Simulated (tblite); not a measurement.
# SiNH5SeS (SMILES N[SiH](S)[SeH]), step by step

Wanted: vibrational wavenumbers (IPEA1-xTB), then the harmonic vibrations of SiNH5SeS. The setting varied is the displacement. The job is set up through a Python script.

The results are computed with tblite 0.8.0.

5 further runs of the same task are left out: 5 set aside as unsound or not needed.

**1. Starting point**

SiNH5SeS: 9 atoms, total charge 0, spin state singlet. SMILES: `N[SiH](S)[SeH]`. The shape was relaxed beforehand at IPEA1-xTB. This is one conformer, not always the lowest.

Bond lengths: N1–Si2 1.708 Å, Si2–S3 2.087 Å, Si2–Se4 2.212 Å, N1–H5 1.018 Å, N1–H6 1.018 Å, Si2–H7 1.430 Å, S3–H8 1.307 Å, Se4–H9 1.415 Å. Some angles: N1–Si2–S3 101.0°, N1–Si2–Se4 111.5°, S3–Si2–Se4 118.1°, N1–Si2–H7 112.2°, S3–Si2–H7 110.2°, Se4–Si2–H7 104.1°, Si2–N1–H5 127.1°, Si2–N1–H6 125.3°, Si2–S3–H8 102.1°, Si2–Se4–H9 96.9°.

**2. The harmonic vibrations at IPEA1-xTB (run 2)**

The input, geom.xyz:

```xyz
9

N      0.074297     1.195410    -0.918738
Si     0.299323     0.087544     0.361298
S      0.927135    -1.606755    -0.683209
Se    -1.511702    -0.077135     1.619822
H      0.628969     1.272065    -1.768904
H     -0.548567     1.999937    -0.898049
H      1.318246     0.511741     1.270453
H      1.068604    -2.482636     0.275921
H     -2.256303    -0.900179     0.741396
```

The input, run.py:

```python
# IPEA1-xTB harmonic vibrations
import json
import numpy as np
from tblite.interface import Calculator
from tblite.interface import symbols_to_numbers
from ase.data import atomic_masses

symbols = list(map(str, np.loadtxt("geom.xyz", skiprows=2, usecols=0, dtype=str, ndmin=1)))
numbers = np.array(symbols_to_numbers(symbols))
positions = np.loadtxt("geom.xyz", skiprows=2, usecols=(1, 2, 3), ndmin=2) / 0.529177210903

calc = Calculator("IPEA1-xTB", numbers, positions, charge=0, uhf=0)
calc.set("verbosity", 0)
calc.set("accuracy", 0.1)
res = calc.singlepoint()
h = 0.002  # bohr
n = positions.size
H, D = np.zeros((n, n)), np.zeros((n, 3))
for a in range(n):
    g, d = [], []
    for sign in (1, -1):
        x = positions.ravel().copy()
        x[a] += sign * h
        calc.update(x.reshape(-1, 3))
        y = calc.singlepoint()
        g.append(y.get('gradient').ravel())
        d.append(y.get('dipole'))
    H[a], D[a] = (g[0] - g[1]) / (2 * h), (d[0] - d[1]) / (2 * h)
mass = np.repeat(atomic_masses[numbers], 3)
H = (H + H.T) / 2 / np.sqrt(np.outer(mass, mass))
# project out translations and rotations
com = positions - atomic_masses[numbers] @ positions / atomic_masses[numbers].sum()
T = [np.tile(v, len(numbers)) for v in np.eye(3)] + [np.cross(com, v).ravel() for v in np.eye(3)]
U, sv, _ = np.linalg.svd((np.array(T) * np.sqrt(mass)).T)
Q = U[:, (sv > 1e-3 * sv.max()).sum():]
w, V = np.linalg.eigh(Q.T @ H @ Q)
freq = np.sign(w) * np.sqrt(np.abs(w)) * 5140.487
inten = (((Q @ V).T / np.sqrt(mass)) @ D) ** 2
inten = inten.sum(axis=1) * 974.88
print(f"E = {res.get('energy'):.8f} Eh, max gradient {np.abs(res.get('gradient')).max():.2e} Eh/bohr")
print("mode   frequency/cm^-1   IR/(km/mol)")
for i, (v, s) in enumerate(zip(freq, inten), 1):
    print(f"{i:4d} {v:14.2f} {s:14.3f}")
zpe = freq[freq > 0].sum() / 2 / 219474.63
print(f"imaginary modes: {(freq < -10).sum()}, zero-point energy {zpe:.6f} Eh = {zpe * 2625.4996:.4f} kJ/mol")
out = {k: np.asarray(res.get(k)).tolist() for k in ("energy", "gradient", "charges", "dipole", "orbital-energies", "orbital-occupations")}
out.update(symbols=symbols, positions=(positions * 0.529177210903).tolist(), frequencies=freq.tolist(), intensities=inten.tolist(), zpe=zpe)
json.dump(out, open("results.json", "w"))
```

On the command line:

```bash
$ python run.py
```

What it wrote:

```text
E = -15.95207951 Eh, max gradient 2.26e-05 Eh/bohr
mode   frequency/cm^-1   IR/(km/mol)
   1          87.35         11.286
   2         145.72         24.795
   3         176.62         14.404
   4         209.31         43.276
   5         253.56          6.432
   6         318.00         17.213
   7         439.04         10.207
   8         549.91         39.041
   9         617.21         43.984
  10         627.71         18.976
  11         684.20        263.599
  12         709.58        261.147
  13         781.76        247.341
  14         838.80        362.116
  15         935.51        179.607
  16        1657.87        102.011
  17        2580.55        233.943
  18        2856.45        263.820
  19        3049.33        180.606
  20        3894.99          0.505
  21        3905.48          2.018
imaginary modes: 0, zero-point energy 0.057681 Eh = 151.4410 kJ/mol
```

Run time: 0.4 s. Hardware: 1 thread of Arm Neoverse V2, shared host.

**3. Vibrational wavenumbers at IPEA1-xTB (run 3)**

The input, start.xyz:

```xyz
9
start geometry
N      0.074297     1.195410    -0.918738
Si     0.299323     0.087544     0.361298
S      0.927135    -1.606755    -0.683209
Se    -1.511702    -0.077135     1.619822
H      0.628969     1.272065    -1.768904
H     -0.548567     1.999937    -0.898049
H      1.318246     0.511741     1.270453
H      1.068604    -2.482636     0.275921
H     -2.256303    -0.900179     0.741396
```

The input, run.py:

```python
import json
import numpy as np
from tblite.interface import Calculator
from tblite.interface import symbols_to_numbers
from ase.data import atomic_masses

symbols = list(map(str, np.loadtxt("start.xyz", skiprows=2, usecols=0, dtype=str, ndmin=1)))
numbers = np.array(symbols_to_numbers(symbols))
positions = np.loadtxt("start.xyz", skiprows=2, usecols=(1, 2, 3), ndmin=2) / 0.529177210903

calculator = Calculator("IPEA1-xTB", numbers, positions, charge=0, uhf=0)
calculator.set("verbosity", 0)
calculator.set("accuracy", 0.1)
result = calculator.singlepoint()
h = 0.005  # bohr
n = positions.size
H, D = np.zeros((n, n)), np.zeros((n, 3))
for a in range(n):
    g, d = [], []
    for sign in (1, -1):
        x = positions.ravel().copy()
        x[a] += sign * h
        calculator.update(x.reshape(-1, 3))
        y = calculator.singlepoint()
        g.append(y.get('gradient').ravel())
        d.append(y.get('dipole'))
    H[a], D[a] = (g[0] - g[1]) / (2 * h), (d[0] - d[1]) / (2 * h)
mass = np.repeat(atomic_masses[numbers], 3)
H = (H + H.T) / 2 / np.sqrt(np.outer(mass, mass))
# project out translations and rotations
com = positions - atomic_masses[numbers] @ positions / atomic_masses[numbers].sum()
T = [np.tile(v, len(numbers)) for v in np.eye(3)] + [np.cross(com, v).ravel() for v in np.eye(3)]
U, sv, _ = np.linalg.svd((np.array(T) * np.sqrt(mass)).T)
Q = U[:, (sv > 1e-3 * sv.max()).sum():]
w, V = np.linalg.eigh(Q.T @ H @ Q)
freq = np.sign(w) * np.sqrt(np.abs(w)) * 5140.487
inten = (((Q @ V).T / np.sqrt(mass)) @ D) ** 2
inten = inten.sum(axis=1) * 974.88
print(f"E = {result.get('energy'):.8f} Eh, max gradient {np.abs(result.get('gradient')).max():.2e} Eh/bohr")
print("mode   frequency/cm^-1   IR/(km/mol)")
for i, (v, s) in enumerate(zip(freq, inten), 1):
    print(f"{i:4d} {v:14.2f} {s:14.3f}")
zpe = freq[freq > 0].sum() / 2 / 219474.63
print(f"imaginary modes: {(freq < -10).sum()}, zero-point energy {zpe:.6f} Eh = {zpe * 27.211386:.4f} eV")
out = {k: np.asarray(result.get(k)).tolist() for k in ("energy", "gradient", "charges", "dipole", "orbital-energies", "orbital-occupations")}
out.update(symbols=symbols, positions=(positions * 0.529177210903).tolist(), frequencies=freq.tolist(), intensities=inten.tolist(), zpe=zpe)
json.dump(out, open("results.json", "w"))
```

On the command line:

```bash
$ python run.py
```

What it wrote:

```text
E = -15.95207951 Eh, max gradient 2.26e-05 Eh/bohr
mode   frequency/cm^-1   IR/(km/mol)
   1          87.20         11.326
   2         145.68         24.750
   3         176.59         14.382
   4         209.32         43.287
   5         253.54          6.426
   6         317.87         17.231
   7         439.03         10.198
   8         549.89         39.028
   9         617.18         44.123
  10         627.70         18.926
  11         684.14        263.355
  12         709.55        261.305
  13         781.76        247.370
  14         838.78        362.108
  15         935.51        179.609
  16        1657.86        102.011
  17        2580.56        233.943
  18        2856.46        263.818
  19        3049.35        180.604
  20        3895.02          0.505
  21        3905.51          2.018
imaginary modes: 0, zero-point energy 0.057680 Eh = 1.5695 eV
```

Run time: 0.38 s. Hardware: 1 thread of Arm Neoverse V2, shared host.

**4. Results**

| quantity | value |
| --- | --- |
| run 2, IPEA1-xTB: total energy | -15.95208 Eh |
| run 2, IPEA1-xTB: dipole moment | 1.20 D |
| run 2, IPEA1-xTB: HOMO energy | -11.08 eV |
| run 2, IPEA1-xTB: LUMO energy | -5.74 eV |
| run 2, IPEA1-xTB: HOMO–LUMO gap | 5.33 eV |
| run 2, IPEA1-xTB: largest force on an atom | 0.002 eV/Å |
| run 2, IPEA1-xTB: lowest harmonic wavenumber | 87 cm⁻¹ |
| run 2, IPEA1-xTB: highest harmonic wavenumber | 3905 cm⁻¹ |
| run 2, IPEA1-xTB: zero-point energy | 151.4 kJ/mol |
| run 3, IPEA1-xTB: highest harmonic wavenumber | 3906 cm⁻¹ |

**Reading.** All 21 modes (run 2, IPEA1-xTB) are real, so the shape is a minimum at this level. All 21 modes (run 3, IPEA1-xTB) are real, so the shape is a minimum at this level. Mulliken charges (run 3, IPEA1-xTB) run from -0.34 on N1 to +0.19 on Si2.
